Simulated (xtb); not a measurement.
# C3H9BF− (SMILES CC(C)[BH2-]F) at GFN2-xTB

We compute a structure relaxation of C3H9BF−. 

Program for the calculation: xtb 6.7.1 later snapshot.

5 further runs of the same task are left out: 5 set aside as unsound or not needed.

## Step 1: Starting point

C3H9BF−: 14 atoms, total charge -1, spin state singlet. As SMILES, `CC(C)[BH2-]F`. The coordinates come from a GFN2-xTB relaxation. This is one conformer, not always the lowest. The run starts from this shape.

Bond lengths: C1–C2 1.527 Å, C2–C3 1.527 Å, C2–B4 1.661 Å, B4–F5 1.449 Å, C1–H6 1.089 Å, C1–H7 1.089 Å, C1–H8 1.099 Å, C2–H9 1.102 Å, C3–H10 1.099 Å, C3–H11 1.089 Å, C3–H12 1.089 Å, B4–H13 1.223 Å, B4–H14 1.223 Å. Some angles: C1–C2–C3 109.0°, C1–C2–B4 112.0°, C3–C2–B4 111.9°, C2–B4–F5 109.4°, C1–C2–H9 107.7°, C3–C2–H9 107.7°, B4–C2–H9 108.4°, C2–C1–H6 110.2°, C2–C1–H7 109.5°, C2–C1–H8 112.4°.

## Step 2: A geometry optimisation at GFN2-xTB

mol.xyz

```xyz
14
start
C     -0.72076000     0.42683000     1.20586000
C     -0.04363000    -0.41715000     0.12831000
C      1.45576000    -0.12756000     0.13773000
B     -0.71375000    -0.16532000    -1.36995000
F     -0.53994000     1.22196000    -1.74901000
H     -1.78034000     0.18089000     1.26651000
H     -0.63460000     1.48151000     0.94998000
H     -0.27387000     0.27586000     2.19852000
H     -0.18103000    -1.47672000     0.39797000
H      1.90492000    -0.27996000     1.12894000
H      1.96864000    -0.77380000    -0.57363000
H      1.62938000     0.90502000    -0.16045000
H     -1.91456000    -0.39713000    -1.34786000
H     -0.15621000    -0.85443000    -2.21292000
```

The run is started by

```bash
$ xtb mol.xyz -o vtight -c -1 > mol.out
```

What it wrote:

```text
* xtb version 6.7.1
   ID    Z sym.   atoms
    1    6 C      1-3
    2    5 B      4
    3    9 F      5
    4    1 H      6-14

           -------------------------------------------------
          |                Calculation Setup                |
           -------------------------------------------------

          program call               : xtb mol.xyz -o vtight -c -1
          coordinate file            : mol.xyz
          omp threads                :                     1

           -------------------------------------------------
          |                 G F N 2 - x T B                 |
           -------------------------------------------------

      * Hamiltonian:
        H0-scaling (s, p, d)           1.850000    2.230000    2.230000
        zeta-weighting                 0.500000
      * Dispersion:
        s8                             2.700000
        a1                             0.520000
        a2                             5.000000
        s9                             5.000000
      * Repulsion:
        kExp                           1.500000    1.000000
        rExp                           1.000000
      * Coulomb:
        alpha                          2.000000
        third order                    shell-resolved
        anisotropic                    true
        a3                             3.000000
        a5                             4.000000
        cn-shift                       1.200000
        cn-exp                         4.000000
        max-rad                        5.000000

          ...................................................
          :                      SETUP                      :
          :.................................................:
          :  # basis functions                  29          :
          :  # atomic orbitals                  29          :
          :  # shells                           19          :
          :  # electrons                        32          :
          :  max. iterations                   250          :
          :  Hamiltonian                  GFN2-xTB          :
          :  restarted?                      false          :
          :  GBSA solvation                  false          :
          :  PC potential                    false          :
          :  electronic temp.          300.0000000     K    :
          :  accuracy                    1.0000000          :
          :  -> integral cutoff          0.2500000E+02      :
          :  -> integral neglect         0.1000000E-07      :
          :  -> SCF convergence          0.1000000E-05 Eh   :
          :  -> wf. convergence          0.1000000E-03 e    :
          :  Broyden damping             0.4000000          :
          :  net charge                         -1          :
          :  unpaired electrons                  0          :
          ...................................................

 iter      E             dE          RMSdq      gap      omega  full diag
   1    -17.1360590 -0.171361E+02  0.637E+00   12.17       0.0  T
   2    -17.3806031 -0.244544E+00  0.394E+00   12.34       1.0  T
   3    -17.3900818 -0.947866E-02  0.202E+00   12.16       1.0  T
[... 7 lines of this table left out ...]
  11    -17.3989562 -0.582598E-08  0.314E-04   12.07      85.1  T

   *** convergence criteria satisfied after 11 iterations ***

         #    Occupation            Energy/Eh            Energy/eV
      -------------------------------------------------------------
         1        2.0000           -0.5096469             -13.8682
       ...           ...                  ...                  ...
        10        2.0000           -0.2567522              -6.9866
        11        2.0000           -0.2491764              -6.7804
        12        2.0000           -0.2279193              -6.2020
[... 8 lines of this table left out ...]
        21                          0.3433423               9.3428
       ...                                ...                  ...
        29                          0.5897923              16.0491
      -------------------------------------------------------------
                  HL-Gap            0.4436476 Eh           12.0723 eV
             Fermi-level            0.0597674 Eh            1.6264 eV

 SCC (total)                   0 d,  0 h,  0 min,  0.005 sec
 SCC setup                      ...        0 min,  0.000 sec (  1.510%)
 Dispersion                     ...        0 min,  0.000 sec (  1.126%)
 classical contributions        ...        0 min,  0.000 sec (  0.237%)
 integral evaluation            ...        0 min,  0.001 sec ( 11.569%)
 iterations                     ...        0 min,  0.003 sec ( 54.470%)
 molecular gradient             ...        0 min,  0.001 sec ( 28.343%)
 printout                       ...        0 min,  0.000 sec (  2.461%)

[... 3 lines left out ...]
         :: total energy             -17.229978303388 Eh    ::
[... 32 lines left out ...]
          :   energy convergence         0.1000000E-06 Eh   :
          :   grad. convergence          0.2000000E-03 Eh/α :
[... 26 lines left out ...]
 * total energy  :   -17.2299783 Eh     change       -0.1619689E-08 Eh
[... 15 lines left out ...]
 * total energy  :   -17.2299783 Eh     change        0.2285156E-07 Eh
[... 15 lines left out ...]
 * total energy  :   -17.2299790 Eh     change       -0.7568256E-06 Eh
[... 15 lines left out ...]
 * total energy  :   -17.2299791 Eh     change       -0.8644234E-07 Eh
[... 4 lines left out ...]
   *** GEOMETRY OPTIMIZATION CONVERGED AFTER 4 ITERATIONS ***
[... 2 lines left out ...]
 total energy gain   :        -0.0000008 Eh       -0.0005 kcal/mol
[... 15 lines left out ...]
 final structure:
[... 41 lines left out ...]
          |                Final Singlepoint                |
[... 18 lines left out ...]
          :  -> SCF convergence          0.1000000E-05 Eh   :
          :  -> wf. convergence          0.1000000E-03 e    :
[... 10 lines left out ...]
   *** convergence criteria satisfied after 3 iterations ***
[... 16 lines left out ...]
 SCC (total)                   0 d,  0 h,  0 min,  0.003 sec
 SCC setup                      ...        0 min,  0.000 sec (  2.424%)
 Dispersion                     ...        0 min,  0.000 sec (  1.135%)
 classical contributions        ...        0 min,  0.000 sec (  0.372%)
 integral evaluation            ...        0 min,  0.001 sec ( 17.794%)
 iterations                     ...        0 min,  0.001 sec ( 31.992%)
 molecular gradient             ...        0 min,  0.001 sec ( 44.055%)
 printout                       ...        0 min,  0.000 sec (  1.797%)

         :::::::::::::::::::::::::::::::::::::::::::::::::::::
         ::                     SUMMARY                     ::
         :::::::::::::::::::::::::::::::::::::::::::::::::::::
         :: total energy             -17.229979125429 Eh    ::
         :: gradient norm              0.000083312742 Eh/a0 ::
         :: HOMO-LUMO gap             12.071477329132 eV    ::
         ::.................................................::
         :: SCC energy               -17.398836004610 Eh    ::
         :: -> isotropic ES            0.172476386394 Eh    ::
         :: -> anisotropic ES          0.015546207322 Eh    ::
         :: -> anisotropic XC          0.003551710808 Eh    ::
         :: -> dispersion             -0.009286619530 Eh    ::
         :: repulsion energy           0.168856879180 Eh    ::
         :: add. restraining           0.000000000000 Eh    ::
         :: total charge              -1.000000000000 e     ::
         :::::::::::::::::::::::::::::::::::::::::::::::::::::

           -------------------------------------------------
          |                Property Printout                |
           -------------------------------------------------

    * Orbital Energies and Occupations

         #    Occupation            Energy/Eh            Energy/eV
      -------------------------------------------------------------
         1        2.0000           -0.5096674             -13.8688
       ...           ...                  ...                  ...
         4        2.0000           -0.3651775              -9.9370
         5        2.0000           -0.3240149              -8.8169
         6        2.0000           -0.3206974              -8.7266
[... 20 lines of this table left out ...]
        27                          0.4918531              13.3840
       ...                                ...                  ...
        29                          0.5889668              16.0266
      -------------------------------------------------------------
                  HL-Gap            0.4436186 Eh           12.0715 eV
             Fermi-level            0.0597232 Eh            1.6252 eV

     #   Z          covCN         q      C6AA      α(0)
     1   6          3.753    -0.073    21.960     6.682
     2   6          3.755    -0.095    22.376     6.745
     3   6          3.753    -0.073    21.960     6.682
[... 10 lines of this table left out ...]
    14   1          0.913    -0.254    15.947     6.246

 Mol. C6AA /au·bohr⁶  :       1807.413433
 Mol. C8AA /au·bohr⁸  :      35551.728307
 Mol. α(0) /au        :         63.788419

Wiberg/Mayer (AO) data.
largest (>0.10) Wiberg bond orders for each atom

 ---------------------------------------------------------------------------
     #   Z sym  total        # sym  WBO       # sym  WBO       # sym  WBO
 ---------------------------------------------------------------------------
     1   6      3.993 --     2      1.011     6      0.989     7      0.989
                             8      0.983
     2   6      3.888 --     3      1.011     1      1.011     9      0.974
                             4      0.868
     3   6      3.993 --     2      1.011    11      0.989    12      0.989
                            10      0.983
     4   5      3.487 --    13      0.910    14      0.910     2      0.868
                             5      0.774
     5   9      0.819 --     4      0.774
     6   1      1.000 --     1      0.989
     7   1      1.000 --     1      0.989
[... 6 lines of this table left out ...]
    14   1      0.936 --     4      0.910
 ---------------------------------------------------------------------------

Topologies differ in total number of bonds
Writing topology from bond orders to xtbtopo.mol

molecular dipole:
                 x           y           z       tot (Debye)
 q only:        0.914      -0.376       2.063
   full:        1.064      -0.372       2.367       6.664
molecular quadrupole (traceless):
                xx          xy          yy          xz          yz          zz
 q only:        2.712       0.959       3.567      -4.758       2.609      -6.279
  q+dip:        3.324       0.634       3.036      -5.221       2.715      -6.360
   full:        3.121       0.697       3.300      -5.168       2.573      -6.421

           -------------------------------------------------
          |                Geometry Summary                 |
           -------------------------------------------------

      molecular mass/u    :       74.9131057
   center of mass at/Å    :       -0.1217742       0.2546615      -0.3825074
  moments of inertia/u·Å² :        0.8037413E+02   0.1407979E+03   0.1702935E+03
rotational constants/cm⁻¹ :        0.2097395E+00   0.1197293E+00   0.9899163E-01

 * 11 selected distances

     #   Z          #   Z                                           value/Å
     1   6          2   6                                         1.5271916 (max)
     2   6          3   6                                         1.5271721
     1   6          6   1                                         1.0894002
     1   6          7   1                                         1.0888532
     1   6          8   1                                         1.0989318
     2   6          9   1                                         1.1019827
     3   6         10   1                                         1.0989345
     3   6         11   1                                         1.0893910
     3   6         12   1                                         1.0888525 (min)
     4   5         13   1                                         1.2236639
     4   5         14   1                                         1.2236810

 * 3 distinct bonds (by element types)

   Z      Z             #   av. dist./Å        max./Å        min./Å
   1 H    5 B           2     1.2236724     1.2236810     1.2236639
   1 H    6 C           7     1.0937637     1.1019827     1.0888525
   6 C    6 C           2     1.5271819     1.5271916     1.5271721

optimized geometry written to: xtbopt.xyz

           -------------------------------------------------
          | TOTAL ENERGY              -17.229979125429 Eh   |
          | GRADIENT NORM               0.000083312742 Eh/α |
          | HOMO-LUMO GAP              12.071477329132 eV   |
           -------------------------------------------------

------------------------------------------------------------------------
------------------------------------------------------------------------
 total:
 * wall-time:     0 d,  0 h,  0 min,  0.034 sec
 *  cpu-time:     0 d,  0 h,  0 min,  0.034 sec
 * ratio c/w:     1.000 speedup
 SCF:
 * wall-time:     0 d,  0 h,  0 min,  0.005 sec
 *  cpu-time:     0 d,  0 h,  0 min,  0.005 sec
 * ratio c/w:     1.000 speedup
 ANC optimizer:
 * wall-time:     0 d,  0 h,  0 min,  0.021 sec
 *  cpu-time:     0 d,  0 h,  0 min,  0.021 sec
 * ratio c/w:     1.000 speedup
```

Standard error:

```text
normal termination of xtb
```

It took 0.046 s on 1 thread of Arm Neoverse V1, shared host.

Step by step:

| step | energy from the first frame kept (eV) |
| --- | --- |
| 0 | 0.0000 |
| 1 | 0.0000 |
| 2 | 0.0000 |
| 3 | 0.0000 |

After the run. Bond lengths: C1–C2 1.527 Å, C2–C3 1.527 Å, C2–B4 1.660 Å, B4–F5 1.449 Å, C1–H6 1.089 Å, C1–H7 1.089 Å, C1–H8 1.099 Å, C2–H9 1.102 Å, C3–H10 1.099 Å, C3–H11 1.089 Å, C3–H12 1.089 Å, B4–H13 1.224 Å, B4–H14 1.224 Å. Some angles: C1–C2–C3 109.0°, C1–C2–B4 111.9°, C3–C2–B4 111.9°, C2–B4–F5 109.4°, C1–C2–H9 107.7°, C3–C2–H9 107.7°, B4–C2–H9 108.5°, C2–C1–H6 110.3°, C2–C1–H7 109.5°, C2–C1–H8 112.4°.

## Step 3: Outcome

At GFN2-xTB:

| quantity | value |
| --- | --- |
| total energy at the end | -17.22998 Eh |
| HOMO energy | -4.41 eV |
| LUMO energy | 7.66 eV |
| HOMO–LUMO gap | 12.07 eV |
| dispersion energy | -24.38 kJ/mol |
| mean polarisability (D4 model) | 63.8 bohr³ |

In words: At the final geometry: Bond lengths: C1–C2 1.527 Å, C2–C3 1.527 Å, C2–B4 1.660 Å, B4–F5 1.449 Å, C1–H6 1.089 Å, C1–H7 1.089 Å, C1–H8 1.099 Å, C2–H9 1.102 Å, C3–H10 1.099 Å, C3–H11 1.089 Å, C3–H12 1.089 Å, B4–H13 1.224 Å, B4–H14 1.224 Å. Some angles: C1–C2–C3 109.0°, C1–C2–B4 111.9°, C3–C2–B4 111.9°, C2–B4–F5 109.4°, C1–C2–H9 107.7°, C3–C2–H9 107.7°, B4–C2–H9 108.5°, C2–C1–H6 110.3°, C2–C1–H7 109.5°, C2–C1–H8 112.4°. The optimisation took 4 steps and changed the energy by -0.000 eV. Mulliken charges run from -0.48 on F5 to +0.32 on B4.
